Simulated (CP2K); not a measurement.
# GFN1-xTB run of CH3F2In (SMILES F[CH](F)[InH2])

Aim: the energy change on altering one bond length of CH3F2In at GFN1-xTB, from 2 runs. 

The calculation is run with CP2K 2026.2.

1 further run of the same task is left out (set aside as unsound or not needed).

**1. The molecule**

The species is CH3F2In (7 atoms), meant as a singlet with charge 0. As SMILES, `F[CH](F)[InH2]`. The coordinates come from a PBE0-D4/def2-TZVP relaxation.

Bond lengths: F1–C2 1.371 Å, C2–F3 1.371 Å, C2–In4 2.215 Å, C2–H5 1.095 Å, In4–H6 1.723 Å, In4–H7 1.718 Å. Angles: F1–C2–F3 107.0°, F1–C2–In4 109.5°, F3–C2–In4 109.5°, F1–C2–H5 106.7°, F3–C2–H5 106.6°, In4–C2–H5 117.1°, C2–In4–H6 118.8°, C2–In4–H7 116.9°, H6–In4–H7 124.3°.

**2. A single-point energy at GFN1-xTB**

run.inp

```
&GLOBAL
 PROJECT_NAME run
 RUN_TYPE ENERGY
 PRINT_LEVEL MEDIUM
&END GLOBAL
&FORCE_EVAL
 METHOD QUICKSTEP
 &DFT
  &QS
   METHOD XTB
   EPS_DEFAULT 1.0E-10
   &XTB
    GFN_TYPE 1
    CHECK_ATOMIC_CHARGES F
   &END XTB
  &END QS
  &POISSON
   PERIODIC NONE
   POISSON_SOLVER ANALYTIC
  &END POISSON
  &SCF
   SCF_GUESS ATOMIC
   EPS_SCF 1.0E-06
   MAX_SCF 150
   ADDED_MOS 4
   &DIAGONALIZATION
    ALGORITHM STANDARD
   &END DIAGONALIZATION
   &MIXING
    METHOD BROYDEN_MIXING
    ALPHA 0.2
    NBUFFER 8
   &END MIXING
   &SMEAR ON
    METHOD FERMI_DIRAC
    ELECTRONIC_TEMPERATURE [K] 300
   &END SMEAR
  &END SCF
  &PRINT
   &MOMENTS
    PERIODIC F
    REFERENCE COM
    MAX_MOMENT 1
   &END MOMENTS
   &MO ON
    ENERGIES T
    OCCUPATION_NUMBERS T
    NDIGITS 6
    &EACH
     QS_SCF 0
    &END EACH
    ADD_LAST NUMERIC
   &END MO
   &HIRSHFELD OFF
   &END HIRSHFELD
  &END PRINT
 &END DFT
 &SUBSYS
  &CELL
   ABC 13.3 13.9 14
   PERIODIC NONE
  &END CELL
  &COORD
   UNIT bohr
   F      0.1725320    -3.3625787     1.3069346
   C      1.0788446    -0.9384380     1.1725751
   F      3.4478053    -1.0737424     0.1305801
   In    -1.4084129     1.3451071    -1.3014544
   H      1.3250760    -0.2881832     3.1223945
   H     -2.8432819     3.9958259    -0.0699199
   H     -1.7725631     0.3221983    -4.3611100
  &END COORD
  &TOPOLOGY
   &CENTER_COORDINATES
   &END CENTER_COORDINATES
  &END TOPOLOGY
 &END SUBSYS
&END FORCE_EVAL
```

Command:

```console
$ OMP_NUM_THREADS=1 cp2k.psmp run.inp > run.out
```

The program printed:

```text
CP2K| version string:                                       CP2K version 2026.2
[...]
 GLOBAL| Method name                                                        CP2K
[...]
 GLOBAL| Run type                                                         ENERGY
[...]
                             - Atoms:                                          7
[...]
                             - Spherical basis functions:                     27
[...]
 Number of electrons:                                                         24
[...]
     1 NoMix/Diag. 0.20E+00    0.0     0.50912770       -15.4220660508 -1.54E+01
[...]
    34 Broy./Diag. 0.20E+00    0.0     0.00000036       -15.5064443276 -7.85E-07
  *** SCF run converged in    34 steps ***
[...]
  Fermi energy:                                                -0.22087438318046
[...]
 TB_DIPOLE| Moment [Debye]         -2.19413116       2.87432420      -0.51655503
 TB_DIPOLE| Derivative [a.u.]       0.00000000       0.00000000       0.00000000
[...]
 ENERGY| Total FORCE_EVAL ( QS ) energy [hartree]            -15.506444327604058
[...]
```

Wall time 2 s (1 thread of Intel Xeon Platinum 8488C (Sapphire Rapids), shared host); peak memory 0.19 GiB.

**3. The distorted shape, same level**

qs.inp

```
&GLOBAL
    PROJECT qs
    RUN_TYPE ENERGY
    PRINT_LEVEL MEDIUM
&END GLOBAL

&FORCE_EVAL
    METHOD QS
    &DFT
        CHARGE 0
        MULTIPLICITY 1
        ! Quickstep
        &QS
            METHOD XTB
            EPS_DEFAULT 1.0E-10
            &XTB
                GFN_TYPE 1
                CHECK_ATOMIC_CHARGES F
            &END XTB
        &END QS
        ! no periodic images
        &POISSON
            PERIODIC NONE
            POISSON_SOLVER ANALYTIC
        &END POISSON
        &SCF
            SCF_GUESS ATOMIC
            EPS_SCF 1.0E-06
            MAX_SCF 150
            ADDED_MOS 4
            &DIAGONALIZATION
                ALGORITHM STANDARD
            &END DIAGONALIZATION
            &MIXING
                METHOD BROYDEN_MIXING
                ALPHA 0.2
                NBUFFER 8
            &END MIXING
            &SMEAR ON
                METHOD FERMI_DIRAC
                ELECTRONIC_TEMPERATURE [K] 300
            &END SMEAR
        &END SCF
        &PRINT
            &MOMENTS
                PERIODIC F
                REFERENCE COM
                MAX_MOMENT 1
            &END MOMENTS
            &MO ON
                ENERGIES T
                OCCUPATION_NUMBERS T
                NDIGITS 6
                &EACH
                    QS_SCF 0
                &END EACH
                ADD_LAST NUMERIC
            &END MO
            &HIRSHFELD OFF
            &END HIRSHFELD
        &END PRINT
    &END DFT
    &SUBSYS
        ! box in angstrom
        &CELL
            ABC [angstrom] 13.3 13.9 14.3
            PERIODIC NONE
        &END CELL
        &COORD
            UNIT bohr
            F      0.0863624    -3.5901395     0.6245828
            C      0.9926750    -1.1659988     0.4902233
            F      3.3616357    -1.3013032    -0.5517717
            In    -1.4945825     1.1175462    -1.9838061
            H      1.3250760    -0.2881832     3.1223945
            H     -2.9294515     3.7682651    -0.7522716
            H     -1.8587327     0.0946375    -5.0434617
        &END COORD
        &TOPOLOGY
            &CENTER_COORDINATES
            &END CENTER_COORDINATES
        &END TOPOLOGY
    &END SUBSYS
&END FORCE_EVAL
```

Command:

```console
$ OMP_NUM_THREADS=1 cp2k.psmp qs.inp > qs.out
```

The program printed:

```text
CP2K| version string:                                       CP2K version 2026.2
[...]
 GLOBAL| Method name                                                        CP2K
[...]
 GLOBAL| Run type                                                         ENERGY
[...]
                             - Atoms:                                          7
[...]
                             - Spherical basis functions:                     27
[...]
 Number of electrons:                                                         24
[...]
     1 NoMix/Diag. 0.20E+00    0.0     0.61234288       -15.3745689187 -1.54E+01
[...]
    30 Broy./Diag. 0.20E+00    0.1     0.00000031       -15.4682696533 -6.16E-08
  *** SCF run converged in    30 steps ***
[...]
  Fermi energy:                                                -0.23224491492765
[...]
 TB_DIPOLE| Moment [Debye]         -2.24090060       2.73608514      -0.91528641
 TB_DIPOLE| Derivative [a.u.]       0.00000000       0.00000000       0.00000000
[...]
 ENERGY| Total FORCE_EVAL ( QS ) energy [hartree]            -15.468269653271147
[...]
```

It took 2.2 s on 1 thread of Intel Xeon Platinum 8488C (Sapphire Rapids), shared host; peak memory 0.19 GiB.

**4. Summary of results**

Level: GFN1-xTB.

```
                                                         quantity         value
                                        first shape: total energy  -15.50644 Eh
           first shape: dipole moment (from atomic charges alone)        3.65 D
                                         first shape: HOMO energy     -10.81 eV
                                         first shape: LUMO energy      -5.11 eV
                                       first shape: HOMO–LUMO gap       5.69 eV
                                   first shape: dispersion energy  -3.68 kJ/mol
                                    distorted shape: total energy  -15.46827 Eh
       distorted shape: dipole moment (from atomic charges alone)        3.65 D
                                     distorted shape: HOMO energy     -10.95 eV
                                     distorted shape: LUMO energy      -5.42 eV
                                   distorted shape: HOMO–LUMO gap       5.52 eV
                               distorted shape: dispersion energy  -4.11 kJ/mol
energy change with the C2–H5 bond stretched from 1.095 to 1.479 Å      1.039 eV
```

With the C2–H5 bond stretched from 1.095 to 1.479 Å the energy rises by 1.04 eV (24 kcal/mol). The first shape isn't relaxed at this level, so the change isn't measured from a minimum. The dipole (first shape) comes from point charges on the atoms alone, without atomic dipoles, so it is partial. The dipole (distorted shape) comes from point charges on the atoms alone, without atomic dipoles, so it is partial.
